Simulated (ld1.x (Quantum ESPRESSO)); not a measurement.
# Pseudopotential generation for Mo: TM, PBE, part 2 of 2

Task: generate the file, and judge it by its errors in other configurations, its logarithmic derivatives, its ghosts and its cutoff.

ld1.x (Quantum ESPRESSO) 7.5; PBE, scalar-relativistic. Earlier steps stand in the parts before.

**3. Transferability test**

The input, Mo.test.in:

```
 &input
   title='Mo', zed=42., rel=1, dft='PBE', iswitch=2,
   config='[Kr] 4d5 4f-2 5s1 5p0'
 /
 &test
   file_pseudo='Mo.UPF', nconf=8,
   configts(1)='4p6 4d5 5s1 5p0',
   configts(2)='4p6 4d5 5s0 5p0',
   configts(3)='4p6 4d4 5s0 5p0',
   configts(4)='4p6 4d3 5s0 5p0',
   configts(5)='4p6 4d4 5s1 5p1',
   configts(6)='4p6 4d5.5 5s0.5 5p0',
   configts(7)='4p6 4d4 5s2 5p0',
   configts(8)='4p5 4d5 5s1 5p0'
 /
```

The run is started by

```bash
$ ld1.x < Mo.test.in > Mo.test.out
```

Mo.test.out, the pseudopotential blocks, each with the warnings that came before it:

```text
     ---------------------- Testing the pseudopotential ----------------------

     Mo
     scalar relativistic calculation

     atomic number is 42.00   valence charge is 12.00
     dft =PBE   lsd =0 sic =0 latt =0  beta=0.20 tr2=1.0E-14
     mesh =1229 r(mesh) = 100.71859 xmin = -7.00 dx = 0.01250

     n l     nl             e AE (Ry)        e PS (Ry)    De AE-PS (Ry)
     2 1     4P   1( 6.00)       -2.82861       -2.82862        0.00001
     3 2     4D   1( 5.00)       -0.27582       -0.27582        0.00000
     1 0     5S   1( 1.00)       -0.30034       -0.30033       -0.00001
     3 1     5P   1( 0.00)       -0.07669       -0.07191       -0.00478

     eps = 1.9E-15  iter =  6

     Etot =   -8097.243804 Ry,   -4048.621902 Ha, -110168.614337 eV
     Etotps =  -107.935029 Ry,     -53.967514 Ha,   -1468.530880 eV

     Ekin =      40.492957 Ry,      20.246478 Ha,     550.934741 eV
     Encl =    -170.389566 Ry,     -85.194783 Ha,   -2318.268144 eV
     Ehrt =      77.873499 Ry,      38.936749 Ha,    1059.522929 eV
     Ecxc =     -28.808031 Ry,     -14.404016 Ha,    -391.953233 eV
     (Ecc =     -14.004049 Ry,      -7.002025 Ha,    -190.534795 eV)
     Epseu=     -27.103887 Ry,     -13.551944 Ha,    -368.767173 eV

     ---------------------- End of pseudopotential test ----------------------

     ---------------------- Testing the pseudopotential ----------------------

     Mo
     scalar relativistic calculation

     atomic number is 42.00   valence charge is 12.00
     dft =PBE   lsd =0 sic =0 latt =0  beta=0.20 tr2=1.0E-14
     mesh =1229 r(mesh) = 100.71859 xmin = -7.00 dx = 0.01250

     n l     nl             e AE (Ry)        e PS (Ry)    De AE-PS (Ry)
     2 1     4P   1( 6.00)       -3.32867       -3.33185        0.00319
     3 2     4D   1( 5.00)       -0.76541       -0.76534       -0.00007
     1 0     5S   1( 0.00)       -0.72238       -0.72743        0.00505  !
     3 1     5P   1( 0.00)       -0.43422       -0.42451       -0.00971  !

     eps = 3.5E-17  iter = 10

     Etot =   -8096.737397 Ry,   -4048.368698 Ha, -110161.724320 eV
     Etotps =  -107.426916 Ry,     -53.713458 Ha,   -1461.617656 eV
     dEtot_ae =       0.506407 Ry
     dEtot_ps =       0.508113 Ry,   Delta E=      -0.001706 Ry

     Ekin =      40.249059 Ry,      20.124529 Ha,     547.616341 eV
     Encl =    -164.412642 Ry,     -82.206321 Ha,   -2236.947948 eV
     Ehrt =      72.126641 Ry,      36.063320 Ha,     981.332941 eV
     Ecxc =     -28.511504 Ry,     -14.255752 Ha,    -387.918776 eV
     (Ecc =     -14.004049 Ry,      -7.002025 Ha,    -190.534795 eV)
     Epseu=     -26.878470 Ry,     -13.439235 Ha,    -365.700213 eV

     ---------------------- End of pseudopotential test ----------------------

     ---------------------- Testing the pseudopotential ----------------------

     Mo
     scalar relativistic calculation

     atomic number is 42.00   valence charge is 12.00
     dft =PBE   lsd =0 sic =0 latt =0  beta=0.20 tr2=1.0E-14
     mesh =1229 r(mesh) = 100.71859 xmin = -7.00 dx = 0.01250

     n l     nl             e AE (Ry)        e PS (Ry)    De AE-PS (Ry)
     2 1     4P   1( 6.00)       -4.17108       -4.17940        0.00832  !
     3 2     4D   1( 4.00)       -1.53074       -1.53321        0.00247
     1 0     5S   1( 0.00)       -1.30116       -1.32540        0.02424  !
     3 1     5P   1( 0.00)       -0.93263       -0.91388       -0.01875  !

     eps = 6.2E-15  iter = 15

     Etot =   -8095.600994 Ry,   -4047.800497 Ha, -110146.262764 eV
     Etotps =  -106.289456 Ry,     -53.144728 Ha,   -1446.141718 eV
     dEtot_ae =       1.642810 Ry
     dEtot_ps =       1.645573 Ry,   Delta E=      -0.002763 Ry

     Ekin =      38.733354 Ry,      19.366677 Ha,     526.994133 eV
     Encl =    -154.147829 Ry,     -77.073915 Ha,   -2097.288059 eV
     Ehrt =      63.388735 Ry,      31.694368 Ha,     862.447677 eV
     Ecxc =     -27.793288 Ry,     -13.896644 Ha,    -378.146952 eV
     (Ecc =     -14.004049 Ry,      -7.002025 Ha,    -190.534795 eV)
     Epseu=     -26.470428 Ry,     -13.235214 Ha,    -360.148517 eV

     ---------------------- End of pseudopotential test ----------------------

     Warning: n=1, l=0 expected 0 nodes, found 1
     ---------------------- Testing the pseudopotential ----------------------

     Mo
     scalar relativistic calculation

     atomic number is 42.00   valence charge is 12.00
     dft =PBE   lsd =0 sic =0 latt =0  beta=0.20 tr2=1.0E-14
     mesh =1229 r(mesh) = 100.71859 xmin = -7.00 dx = 0.01250

     n l     nl             e AE (Ry)        e PS (Ry)    De AE-PS (Ry)
     2 1     4P   1( 6.00)       -5.14642       -5.16192        0.01550  !
     3 2     4D   1( 3.00)       -2.41857       -2.42401        0.00544  !
     1 0     5S   1( 0.00)       -1.96231       -2.10982        0.14751  !
     3 1     5P   1( 0.00)       -1.51918       -1.48853       -0.03065  !

     eps = 2.7E-16  iter =  9

     Etot =   -8093.635334 Ry,   -4046.817667 Ha, -110119.518600 eV
     Etotps =  -104.319701 Ry,     -52.159851 Ha,   -1419.341845 eV
     dEtot_ae =       3.608470 Ry
     dEtot_ps =       3.615327 Ry,   Delta E=      -0.006857 Ry

     Ekin =      36.399643 Ry,      18.199821 Ha,     495.242369 eV
     Encl =    -142.279152 Ry,     -71.139576 Ha,   -1935.806484 eV
     Ehrt =      54.135867 Ry,      27.067934 Ha,     736.555994 eV
     Ecxc =     -26.898613 Ry,     -13.449307 Ha,    -365.974278 eV
     (Ecc =     -14.004049 Ry,      -7.002025 Ha,    -190.534795 eV)
     Epseu=     -25.677446 Ry,     -12.838723 Ha,    -349.359446 eV

     ---------------------- End of pseudopotential test ----------------------

     ---------------------- Testing the pseudopotential ----------------------

     Mo
     scalar relativistic calculation

     atomic number is 42.00   valence charge is 12.00
     dft =PBE   lsd =0 sic =0 latt =0  beta=0.20 tr2=1.0E-14
     mesh =1229 r(mesh) = 100.71859 xmin = -7.00 dx = 0.01250

     n l     nl             e AE (Ry)        e PS (Ry)    De AE-PS (Ry)
     2 1     4P   1( 6.00)       -3.12199       -3.12626        0.00428
     3 2     4D   1( 4.00)       -0.50858       -0.51485        0.00627  !
     1 0     5S   1( 1.00)       -0.42105       -0.42432        0.00327
     3 1     5P   1( 1.00)       -0.15369       -0.14924       -0.00445

     eps = 4.1E-15  iter = 15

     Etot =   -8096.968939 Ry,   -4048.484469 Ha, -110164.874606 eV
     Etotps =  -107.652542 Ry,     -53.826271 Ha,   -1464.687454 eV
     dEtot_ae =       0.274865 Ry
     dEtot_ps =       0.282487 Ry,   Delta E=      -0.007621 Ry

     Ekin =      39.643960 Ry,      19.821980 Ha,     539.383553 eV
     Encl =    -166.687193 Ry,     -83.343597 Ha,   -2267.894797 eV
     Ehrt =      74.733919 Ry,      37.366959 Ha,    1016.806766 eV
     Ecxc =     -28.459089 Ry,     -14.229545 Ha,    -387.205634 eV
     (Ecc =     -14.004049 Ry,      -7.002025 Ha,    -190.534795 eV)
     Epseu=     -26.884139 Ry,     -13.442069 Ha,    -365.777341 eV

     ---------------------- End of pseudopotential test ----------------------

     ---------------------- Testing the pseudopotential ----------------------

     Mo
     scalar relativistic calculation

     atomic number is 42.00   valence charge is 12.00
     dft =PBE   lsd =0 sic =0 latt =0  beta=0.20 tr2=1.0E-14
     mesh =1229 r(mesh) = 100.71859 xmin = -7.00 dx = 0.01250

     n l     nl             e AE (Ry)        e PS (Ry)    De AE-PS (Ry)
     2 1     4P   1( 6.00)       -2.74791       -2.74862        0.00071
     3 2     4D   1( 5.50)       -0.21805       -0.21745       -0.00060
     1 0     5S   1( 0.50)       -0.27516       -0.27674        0.00158
     3 1     5P   1( 0.00)       -0.06482       -0.06083       -0.00399

     eps = 6.1E-16  iter = 16

     Etot =   -8097.223237 Ry,   -4048.611618 Ha, -110168.334509 eV
     Etotps =  -107.913823 Ry,     -53.956911 Ha,   -1468.242359 eV
     dEtot_ae =       0.020567 Ry
     dEtot_ps =       0.021206 Ry,   Delta E=      -0.000639 Ry

     Ekin =      40.728440 Ry,      20.364220 Ha,     554.138657 eV
     Encl =    -171.416471 Ry,     -85.708235 Ha,   -2332.239898 eV
     Ehrt =      78.717195 Ry,      39.358598 Ha,    1071.002005 eV
     Ecxc =     -28.906998 Ry,     -14.453499 Ha,    -393.299742 eV
     (Ecc =     -14.004049 Ry,      -7.002025 Ha,    -190.534795 eV)
     Epseu=     -27.035990 Ry,     -13.517995 Ha,    -367.843380 eV

     ---------------------- End of pseudopotential test ----------------------

     ---------------------- Testing the pseudopotential ----------------------

     Mo
     scalar relativistic calculation

     atomic number is 42.00   valence charge is 12.00
     dft =PBE   lsd =0 sic =0 latt =0  beta=0.20 tr2=1.0E-14
     mesh =1229 r(mesh) = 100.71859 xmin = -7.00 dx = 0.01250

     n l     nl             e AE (Ry)        e PS (Ry)    De AE-PS (Ry)
     2 1     4P   1( 6.00)       -3.02022       -3.01925       -0.00097
     3 2     4D   1( 4.00)       -0.41543       -0.41863        0.00320
     1 0     5S   1( 2.00)       -0.35854       -0.35520       -0.00335
     3 1     5P   1( 0.00)       -0.10539       -0.09964       -0.00575  !

     eps = 9.8E-15  iter = 17

     Etot =   -8097.229206 Ry,   -4048.614603 Ha, -110168.415718 eV
     Etotps =  -107.917555 Ry,     -53.958778 Ha,   -1468.293142 eV
     dEtot_ae =       0.014598 Ry
     dEtot_ps =       0.017473 Ry,   Delta E=      -0.002875 Ry

     Ekin =      39.930331 Ry,      19.965166 Ha,     543.279835 eV
     Encl =    -167.936191 Ry,     -83.968096 Ha,   -2284.888282 eV
     Ehrt =      75.914614 Ry,      37.957307 Ha,    1032.870939 eV
     Ecxc =     -28.582536 Ry,     -14.291268 Ha,    -388.885214 eV
     (Ecc =     -14.004049 Ry,      -7.002025 Ha,    -190.534795 eV)
     Epseu=     -27.243773 Ry,     -13.621887 Ha,    -370.670420 eV

     ---------------------- End of pseudopotential test ----------------------

     ---------------------- Testing the pseudopotential ----------------------

     Mo
     scalar relativistic calculation

     atomic number is 42.00   valence charge is 12.00
     dft =PBE   lsd =0 sic =0 latt =0  beta=0.20 tr2=1.0E-14
     mesh =1229 r(mesh) = 100.71859 xmin = -7.00 dx = 0.01250

     n l     nl             e AE (Ry)        e PS (Ry)    De AE-PS (Ry)
     2 1     4P   1( 5.00)       -3.67238       -3.65576       -0.01663  !
     3 2     4D   1( 5.00)       -1.01033       -0.99522       -0.01512  !
     1 0     5S   1( 1.00)       -0.82307       -0.82110       -0.00197
     3 1     5P   1( 0.00)       -0.50063       -0.48211       -0.01852  !

     eps = 7.6E-15  iter = 14

     Etot =   -8094.012300 Ry,   -4047.006150 Ha, -110124.647487 eV
     Etotps =  -104.705964 Ry,     -52.352982 Ha,   -1424.597220 eV
     dEtot_ae =       3.231504 Ry
     dEtot_ps =       3.229064 Ry,   Delta E=       0.002439 Ry

     Ekin =      41.334417 Ry,      20.667209 Ha,     562.383395 eV
     Encl =    -160.557800 Ry,     -80.278900 Ha,   -2184.500161 eV
     Ehrt =      69.008861 Ry,      34.504431 Ha,     938.913392 eV
     Ecxc =     -28.014970 Ry,     -14.007485 Ha,    -381.163090 eV
     (Ecc =     -14.004049 Ry,      -7.002025 Ha,    -190.534795 eV)
     Epseu=     -26.476472 Ry,     -13.238236 Ha,    -360.230756 eV

     ---------------------- End of pseudopotential test ----------------------
```

The tests as a table, with energies relative to 4p6 4d5 5s1 5p0. A star marks tests that logged a warning.

| valence configuration | charge | ΔE all-electron (eV) | error AE − PS (meV) |
| --- | --- | --- | --- |
| 4p6 4d5 5s0 5p0 | +1 | 6.890 | -23 |
| 4p6 4d4 5s0 5p0 | +2 | 22.352 | -38 |
| 4p6 4d3 5s0 5p0 * | +3 | 49.096 | -93 |
| 4p6 4d4 5s1 5p1 | 0 | 3.740 | -104 |
| 4p6 4d5.5 5s0.5 5p0 | 0 | 0.280 | -8.7 |
| 4p6 4d4 5s2 5p0 | 0 | 0.199 | -39 |
| 4p5 4d5 5s1 5p0 | +1 | 43.967 | +33 |

**4. Logarithmic derivatives**

Taken from the files of the generation run. The phase is arctan(r·u′/u) with u = r·R, unwrapped, with energies in Ry. A pole is an energy at which the radial function vanishes at the test radius. The pseudo phase is shifted by a multiple of π to meet the all-electron one at the reference energy. Levels narrower than the energy grid can be missing from the poles. The last column is the largest difference on the grid between −1 and +1 Ry.

| channel | radius (bohr) | reference (Ry) | poles AE | poles PS | window around the reference with phases within 0.05 rad (Ry) | largest difference near zero (rad) |
| --- | --- | --- | --- | --- | --- | --- |
| s | 2.91 | -0.30 | -4.72, 1.70 | 0.48, 2.33 | -4.6 to 0.1 | 3.003 |
| p | 2.91 | -2.83 | -2.79, 2.75 | -2.79, 3.03 | below 0.0 | 0.182 |
| d | 2.91 | -0.28 | 0.06, 4.74 | 0.06 | below 1.5 | 0.014 |
| f | 2.91 | 0.45 | 2.79 | 2.91 | below 3.4 | 0.001 |

Phases (rad) along the scan:

```tsv
E (Ry)	s AE	s PS	d AE	d PS
-5.00	1.389	-1.739	1.417	1.417
-4.48	-1.734	-1.751	1.408	1.408
-3.96	-1.758	-1.765	1.397	1.397
-3.44	-1.778	-1.784	1.384	1.384
-2.92	-1.802	-1.808	1.367	1.367
-2.40	-1.837	-1.843	1.345	1.345
-1.88	-1.889	-1.897	1.311	1.311
-1.36	-1.984	-1.994	1.251	1.252
-0.84	-2.208	-2.218	1.089	1.090
-0.32	-3.015	-3.015	-0.742	-0.741
0.20	-4.179	-4.251	-1.648	-1.645
0.72	-4.516	-7.276	-1.818	-1.810
1.24	-4.645	-7.693	-2.006	-1.980
1.76	-4.720	-7.792	-2.489	-2.365
2.28	-4.776	-7.850	-3.769	-3.500
2.80	-4.829	-7.893	-4.350	-4.250
3.32	-4.892	-7.931	-4.534	-4.481
3.84	-4.988	-7.971	-4.623	-4.584
4.36	-5.190	-8.019	-4.680	-4.646
4.88	-5.878	-8.087	-4.723	-4.689
```

**5. Plane-wave convergence, by spherical Bessel functions**

A separate test, outside the generator: the pseudo-atom's Hamiltonian at the reference potential is diagonalised in spherical Bessel functions j_l(qr) that vanish at 20 bohr, with q² up to the cutoff.

All-electron valence levels (Ry): 5s -0.3003, 4p -2.8286, 5p -0.0767, 4d -0.2758. The lowest levels of each channel (Ry) by cutoff; the last column sums, over occupied levels, occupation times the distance from the level at 400 Ry. A positive value at high cutoff is not a bound level.

```tsv
cutoff (Ry)	s #1	s #2	p #1	p #2	d #1	f #1	Σ f·Δε (mRy)
8	-2.8704	-0.1920	-2.1431	-0.0478	0.0158	0.1049	5679.9
15	-3.0407	-0.1933	-2.7716	-0.0700	-0.1250	0.1049	1203.4
25	-3.3996	-0.1990	-2.8224	-0.0717	-0.2607	0.1049	213.8
35	-3.7046	-0.2034	-2.8252	-0.0718	-0.2755	0.1049	118.9
50	-4.5617	-0.2143	-2.8284	-0.0718	-0.2758	0.1049	87.8
70	-6.7848	-0.2467	-2.8285	-0.0718	-0.2758	0.1049	54.2
100	-8.6841	-0.2880	-2.8286	-0.0718	-0.2758	0.1049	12.3
110	-8.8280	-0.2919	-2.8286	-0.0718	-0.2758	0.1049	8.5
120	-8.9123	-0.2942	-2.8286	-0.0718	-0.2758	0.1049	6.2
180	-9.0942	-0.2992	-2.8286	-0.0718	-0.2758	0.1049	1.1
200	-9.0986	-0.2993	-2.8286	-0.0718	-0.2758	0.1049	1.0
260	-9.1279	-0.3001	-2.8286	-0.0718	-0.2758	0.1049	0.2
400	-9.1338	-0.3003	-2.8286	-0.0718	-0.2758	0.1049	0.0
```

The sum stays within 10 mRy from 110 Ry and within 1 mRy from 200 Ry. The sum leaves out empty levels, which can need more. Ghost test: ghost state, bound below the all-electron valence or empty levels of the same l: s at -124.3 eV.

**6. Results**

What follows sums up all 2 parts.

```
                                                quantity                          value
               cutoffs for 10 and 1 mRy, occupied levels              110 Ry and 200 Ry
                                            bound ghosts                s at -124.27 eV
                            largest test error (AE − PS)  -104 meV, for 4p6 4d4 5s1 5p1
largest phase difference near zero energy, channels read                      3.003 rad
```

In words: A bound ghost (s) makes it unfit for use: electrons can fall into a state that the atom doesn't have. The worst unpolarised test, 4p6 4d4 5s1 5p1, is off by 104 meV on 3.7 eV; by total energies transferability rates as poor. It counts as hard, with 110 Ry needed at the looser tolerance. The slowest occupied level is 5s: taken alone it needs 200 Ry to come within 1 mRy, against 45 Ry for 4p. Near zero energy the largest phase difference among the channels read is 3.00 rad, in the s channel. A step near π is an extra or missing state, not a misfit of shape. The pseudo curves have a pole with no partner nearby in the atom's: s at 0.48 Ry. At positive energy that is a spurious or a displaced resonance. These are tests on the free atom; a crystal test is still owed.

The run behind this took 1.7 s on one thread of Arm Neoverse V1. The machine was shared, so the time is rough.
